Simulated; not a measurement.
**Nudged elastic band run: Ba$_{4}$Ti$_{5}$Cl$_{4}$O$_{12}$**

Input file:

```yaml
crystal:
  lattice:
    - [5.667718, 0.0, 0.0]
    - [0.0, 8.015363, 0.0]
    - [0.0, 0.0, 17.250788]
  atoms:
    - { symbol: Ba, position: [0.5, 0.25, 0.0579684] }
    - { symbol: Ti, position: [0.0, 0.0, 0.0579684] }
    - { symbol: O, position: [0.24935375, -0.00330992, 0.11624734] }
    - { symbol: O, position: [0.72977253, 0.00167091, 0.10706797] }
    - { symbol: O, position: [0.0, 0.25, 0.0579684] }
    - { symbol: Ba, position: [0.0862345, 0.2496738, 0.31916146] }
    - { symbol: Ti, position: [0.54326463, 0.00591584, 0.23094752] }
    - { symbol: O, position: [0.80832605, 0.01218485, 0.28214517] }
    - { symbol: O, position: [0.32487974, -0.01409164, 0.30262186] }
    - { symbol: O, position: [0.49415941, 0.2500817, 0.20363299] }
    - { symbol: Ba, position: [0.5, 0.75, 0.0579684] }
    - { symbol: Ti, position: [0.0, 0.5, 0.0579684] }
    - { symbol: O, position: [0.24944589, 0.50335612, 0.11619422] }
    - { symbol: O, position: [0.72993793, 0.49834786, 0.10717467] }
    - { symbol: O, position: [0.0, 0.75, 0.0579684] }
    - { symbol: Ba, position: [0.05170319, 0.75021983, 0.24844598] }
    - { symbol: Ti, position: [0.54334328, 0.49348215, 0.23083386] }
    - { symbol: O, position: [0.8080956, 0.48786022, 0.28219527] }
    - { symbol: O, position: [0.32502572, 0.51408705, 0.302723] }
    - { symbol: O, position: [0.53616014, 0.74991246, 0.19921093] }
    - { symbol: Ti, position: [0.77855489, 0.71273809, 0.54291818] }
    - { symbol: Cl, position: [0.99561607, 0.48495395, 0.54017089] }
    - { symbol: Cl, position: [1.00333771, 0.93572568, 0.54698723] }
    - { symbol: Cl, position: [0.56267171, 0.72168992, 0.44090957] }
    - { symbol: Cl, position: [0.55917319, 0.7073816, 0.64911153] }
basis:
  ecutwfc: 420.0
kpoints:
  mp_grid: { grid: [2, 2, 1] }
hamiltonian:
  xc: pbe
  pseudopotentials: { kind: paw, paw: { folder: soft_1 } }
scf:
  occupations: { method: gaussian, width: 0.05 }
  lower_state_search: "off"
neb:
  images: 7
  f_tol: 0.05
  initial_path: idpp
  max_iterations: 63
  constraints: [{ sites: [0, 1, 4, 10, 11, 14] }]
  final_atoms:
    - { symbol: Ba, position: [0.49999998, 0.25000001, 0.05796837] }
    - { symbol: Ti, position: [0.0, 0.0, 0.05796837] }
    - { symbol: O, position: [0.26883982, 0.00158449, 0.10787338] }
    - { symbol: O, position: [0.74941294, -0.00319596, 0.11564562] }
    - { symbol: O, position: [0.0, 0.25000001, 0.05796837] }
    - { symbol: Ba, position: [-0.08329631, 0.25086853, 0.31988943] }
    - { symbol: Ti, position: [0.45676152, 0.00607505, 0.2307958] }
    - { symbol: O, position: [0.67801365, -0.01322994, 0.30211508] }
    - { symbol: O, position: [0.19469919, 0.01114597, 0.28356832] }
    - { symbol: O, position: [0.50423535, 0.24927854, 0.20351173] }
    - { symbol: Ba, position: [0.49999998, 0.75000003, 0.05796837] }
    - { symbol: Ti, position: [0.0, 0.50000002, 0.05796837] }
    - { symbol: O, position: [0.26923416, 0.49845113, 0.10755846] }
    - { symbol: O, position: [0.74937694, 0.50315402, 0.11579191] }
    - { symbol: O, position: [0.0, 0.75000003, 0.05796837] }
    - { symbol: Ba, position: [-0.05057791, 0.74918741, 0.24883344] }
    - { symbol: Ti, position: [0.45760103, 0.49357715, 0.23090224] }
    - { symbol: O, position: [0.67743077, 0.51301987, 0.30199576] }
    - { symbol: O, position: [0.19371616, 0.48781335, 0.2827528] }
    - { symbol: O, position: [0.46473755, 0.75047463, 0.19923676] }
    - { symbol: Ti, position: [0.71208607, 0.87392075, 0.55789832] }
    - { symbol: Cl, position: [0.50337835, 0.8332332, 0.45564661] }
    - { symbol: Cl, position: [0.9277401, 1.10011918, 0.53919099] }
    - { symbol: Cl, position: [0.48867717, 0.91478746, 0.66158585] }
    - { symbol: Cl, position: [0.93621663, 0.65509377, 0.5792641] }
  order_check: true
```

Run as:

```bash
$ dft run input.yaml --threads 4 --pin off --max-ram 10240MiB --backend cpu --events-out ev --progress --plain --runs-dir out
```

Output, in part (warnings, iteration lines):

```
NEB end point (image 0): max|allowed force component| = 2.031e-2 eV/Å (the criterion of neb.relax_end_points is 1.000e-2)
NEB end point (image 8): max|allowed force component| = 2.527e-2 eV/Å (the criterion of neb.relax_end_points is 1.000e-2)
NEB iter   1: max|band force component| = 3.426e0 eV/Å  barrier→ = 1.4927 eV  barrier← = 1.4931 eV  Δτ_max = 0.2000 Å  (261 SCF iters)
NEB iter   2: max|band force component| = 5.050e-1 eV/Å  barrier→ = 0.6044 eV  barrier← = 0.6048 eV  Δτ_max = 0.2000 Å  (150 SCF iters)
NEB iter   3: max|band force component| = 3.014e-1 eV/Å  barrier→ = 0.3774 eV  barrier← = 0.3778 eV  CI = image 4  Δτ_max = 0.2000 Å  (117 SCF iters)
NEB iter   4: max|band force component| = 2.812e-1 eV/Å  barrier→ = 0.2493 eV  barrier← = 0.2497 eV  CI = image 4  Δτ_max = 0.2000 Å  (103 SCF iters)
NEB iter   5: max|band force component| = 2.939e-1 eV/Å  barrier→ = 0.2040 eV  barrier← = 0.2044 eV  CI = image 3  Δτ_max = 0.2000 Å  (94 SCF iters)
NEB iter   6: max|band force component| = 1.049e-1 eV/Å  barrier→ = 0.1967 eV  barrier← = 0.1971 eV  CI = image 3  Δτ_max = 0.1318 Å  (90 SCF iters)
NEB iter   7: max|band force component| = 7.988e-2 eV/Å  barrier→ = 0.1940 eV  barrier← = 0.1944 eV  CI = image 3  Δτ_max = 0.1723 Å  (86 SCF iters)
NEB iter   8: max|band force component| = 5.566e-2 eV/Å  barrier→ = 0.1896 eV  barrier← = 0.1900 eV  CI = image 3  Δτ_max = 0.2000 Å  (84 SCF iters)
[... lines left out ...]
```

It converged. The band force fell under the threshold earlier too, but the program's further tests of the path sent the band on. The profile has 2 maxima (images 3, 6) with wells between them (image 5): this band takes more than one step, which may be the mechanism or a detour left from its start path. By the program's own check the climbing image is of a kind that is not told: the force calls were inconclusive, a negative curvature could not be distinguished from the path's own, the only one lies far off the path, or fixed occupations may fill a level only in part (lowest curvatures found: -0.16 and -0.05 eV/Å²). Limits of this set-up: coarse k mesh, slab without dipole correction, no dispersion correction for a molecule that may bind weakly.

Final band:

| image | path coordinate (Å) | energy (eV) |
| --- | --- | --- |
| 0 | 0.00 | 0.000 |
| 1 | 2.04 | -0.002 |
| 2 | 4.07 | 0.032 |
| 3 | 6.12 | 0.159 |
| 4 | 8.12 | 0.111 |
| 5 | 10.13 | 0.091 |
| 6 | 12.14 | 0.109 |
| 7 | 14.14 | 0.032 |
| 8 | 16.16 | 0.000 |

Time of the run: 34 min on 4 threads of Intel(R) Xeon(R) Platinum 8259CL CPU @ 2.50GHz (Skylake/Cascade Lake) (shared host), peak memory 3.8 GiB.
